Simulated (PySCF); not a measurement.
# CH3Cl2ISi (SMILES C[Si](Cl)(Cl)I): levels of theory compared

Aim: a comparison of 3 runs (HF/STO-3G, HF/3-21G, PBE0/def2-SVP) of CH3Cl2ISi. The job is set up through a Python script.

Program for the calculation: PySCF 2.14.0.

## Step 1: The system as given

CH3Cl2ISi has 8 atoms, charge 0, and is taken as a singlet. As SMILES, `C[Si](Cl)(Cl)I`. The shape is that of a PBE0-D4/def2-TZVP optimisation.

Bond lengths: C1–Si2 1.845 Å, Si2–Cl3 2.042 Å, Si2–Cl4 2.042 Å, Si2–I5 2.430 Å, C1–H6 1.092 Å, C1–H7 1.092 Å, C1–H8 1.091 Å. Some angles: C1–Si2–Cl3 110.2°, C1–Si2–Cl4 110.1°, C1–Si2–I5 110.9°, Cl3–Si2–Cl4 108.0°, Cl3–Si2–I5 108.8°, Cl4–Si2–I5 108.8°, Si2–C1–H6 109.6°, Si2–C1–H7 109.9°, Si2–C1–H8 110.0°, H6–C1–H7 109.1°.

## Step 2: Energy and gradient at HF/STO-3G (run 1)

Input file input.py:

```python
import pyscf.grad
from pyscf import gto, scf

mol = gto.Mole()
mol.atom = '''
C     -1.357012    -0.576744     1.349831
Si     1.033869     0.270798    -1.042184
Cl     4.321615    -1.636125    -0.370197
Cl    -0.209382    -0.697876    -4.565389
I      1.896718     4.779873    -0.965272
H     -1.716249    -2.608389     1.280667
H     -3.115780     0.433881     0.975288
H     -0.679734    -0.073321     3.231810
'''
mol.charge = 0
mol.basis = 'sto-3g'
mol.max_memory = 1860
mol.verbose = 4
mol.unit = 'bohr'
mol.build()

calc0 = scf.RHF(mol)
calc0.conv_tol = 1e-10
calc0.kernel()
if not calc0.converged:
    calc0 = calc0.newton().run(calc0.mo_coeff, calc0.mo_occ)

e_final = calc0.e_tot
print(f'total energy: {e_final:.8f} hartree')
grad = calc0.Gradients().kernel()
calc0.analyze()
```

Run with:

```
OMP_NUM_THREADS=1 python input.py
```

The program printed:

```text
PySCF version 2.14.0

[... 78 lines left out ...]
Two-electron Coulomb Energy =         4072.111059744113845
[... 10 lines left out ...]
MO #8   energy= -68.1727742299771  occ= 2
[... 8 lines left out ...]
MO #17  energy= -23.3798797677844  occ= 2
[... 8 lines left out ...]
MO #26  energy= -7.81217662249902  occ= 2
[... 8 lines left out ...]
MO #35  energy= -1.99130542550045  occ= 2
[... 8 lines left out ...]
MO #44  energy= -0.620862397157115 occ= 2
[... 8 lines left out ...]
MO #53  energy= -0.362604542452579 occ= 2
[... 8 lines left out ...]
MO #62  energy= 0.696091070107872  occ= 0
[... 73 lines left out ...]
Dipole moment(X, Y, Z, Debye): -2.02197, -0.06979,  2.16768
```

Run time: 19 s. Hardware: 1 thread of Intel Xeon at 2.50GHz (Skylake/Cascade Lake), shared host; peak memory 0.13 GiB.

## Step 3: Energy and gradient at HF/3-21G (run 2)

Input file run.py:

```python
from pyscf import gto, scf

mol = gto.Mole()
mol.atom = '''
C     -1.357012    -0.576744     1.349831
Si     1.033869     0.270798    -1.042184
Cl     4.321615    -1.636125    -0.370197
Cl    -0.209382    -0.697876    -4.565389
I      1.896718     4.779873    -0.965272
H     -1.716249    -2.608389     1.280667
H     -3.115780     0.433881     0.975288
H     -0.679734    -0.073321     3.231810
'''
mol.charge = 0
mol.basis = '3-21g'
mol.verbose = 4
mol.max_memory = 1860
mol.unit = 'bohr'
mol.build()

hf = scf.RHF(mol)
hf.conv_tol = 1e-10
hf.kernel()
if not hf.converged:
    hf = hf.newton().run(hf.mo_coeff, hf.mo_occ)

energy = hf.e_tot
print('E(%s) = %.9f' % ('HF', energy))
grad = hf.nuc_grad_method().kernel()
hf.analyze()
```

Run with:

```
OMP_NUM_THREADS=1 python run.py
```

The program printed:

```text
PySCF version 2.14.0

[... 78 lines left out ...]
One-electron Energy =               -12696.986209661516114
[... 12 lines left out ...]
MO #8   energy= -68.4438380684322  occ= 2
[... 10 lines left out ...]
MO #19  energy= -10.5221854238794  occ= 2
[... 10 lines left out ...]
MO #30  energy= -5.38994720198262  occ= 2
[... 10 lines left out ...]
MO #41  energy= -1.12387647717671  occ= 2
[... 10 lines left out ...]
MO #52  energy= -0.477762091817868 occ= 2
[... 10 lines left out ...]
MO #63  energy= 0.445416391733296  occ= 0
[... 10 lines left out ...]
MO #74  energy= 0.796608031601441  occ= 0
[... 10 lines left out ...]
MO #85  energy= 1.97168678071972   occ= 0
[... 96 lines left out ...]
Dipole moment(X, Y, Z, Debye): -2.08452,  0.31091,  2.32037
```

Wall time 22 s (1 thread of Intel Xeon at 2.50GHz (Skylake/Cascade Lake), shared host); peak memory 0.17 GiB.

## Step 4: Energy and gradient at PBE0/def2-SVP (core potential) (run 3)

Input file input.py:

```python
from pyscf import gto, dft

mol = gto.Mole()
mol.atom = '''
C     -0.718100    -0.305200     0.714300
Si     0.547100     0.143300    -0.551500
Cl     2.286900    -0.865800    -0.195900
Cl    -0.110800    -0.369300    -2.415900
I      1.003700     2.529400    -0.510800
H     -0.908200    -1.380300     0.677700
H     -1.648800     0.229600     0.516100
H     -0.359700    -0.038800     1.710200
'''
mol.ecp = {'I': 'def2-svp'}
mol.basis = 'def2-svp'
mol.verbose = 4
mol.max_memory = 1860
mol.spin = 0
mol.build()

myscf = dft.RKS(mol)
myscf.xc = 'pbe0'
myscf.conv_tol = 1e-10
myscf.grids.level = 5
myscf.kernel()
if not myscf.converged:
    myscf = myscf.newton().run(myscf.mo_coeff, myscf.mo_occ)

etot = myscf.e_tot
print('E = %.10f Eh' % etot)
grad = myscf.nuc_grad_method().kernel()
dip = myscf.dip_moment()
pop, q = myscf.mulliken_pop()
```

Run with:

```
OMP_NUM_THREADS=1 python input.py
```

The program printed:

```text
PySCF version 2.14.0

[... 81 lines left out ...]
converged SCF energy = -1546.79759662423
[... 13 lines left out ...]
Dipole moment(X, Y, Z, Debye): -1.35767, -0.40079,  1.37616
[... 118 lines left out ...]
charge of    7H =      0.09842
```

It took 1.7 min on 1 thread of Intel Xeon at 2.50GHz (Skylake/Cascade Lake), shared host; peak memory 1.1 GiB.

## Step 5: Overview of the runs

```
run                           level  core potential  integration grid   energy (Eh)  dipole moment (D)  HOMO energy (eV)  LUMO energy (eV)  wall time
  1                       HF/STO-3G               –                 –  -8084.787300               2.97             -8.44              5.87       19 s
  2                        HF/3-21G               –                 –  -8128.818296               3.13            -10.78              2.15       22 s
  3  PBE0/def2-SVP (core potential)        def2-svp                 5  -1546.797597               1.97             -7.87             -0.63    1.7 min
```

## Step 6: Outcome

| quantity | value |
| --- | --- |
| run 3: total energy | -1546.79760 Eh |
| run 3: dipole moment | 1.97 D |
| run 3: HOMO energy | -7.87 eV |
| run 3: LUMO energy | -0.63 eV |
| run 3: HOMO–LUMO gap | 7.24 eV |
| run 3: largest force on an atom | 0.345 eV/Å |

In words: The dipole moment (its size) runs from 1.97 D (PBE0/def2-SVP) to 3.13 D (HF/3-21G). The two ends differ in method and basis and core potential. The HOMO–LUMO gap runs from 7.24 eV (PBE0/def2-SVP) to 14.30 eV (HF/STO-3G). Some runs of one species differ in core potentials or relativity; totals across that change don't compare. In run 1 the basis is minimal, so the values are rough. In runs 1, 2 relativity is left out where basis or elements ask for it. All runs together took 2.4 min, the longest 1.7 min.
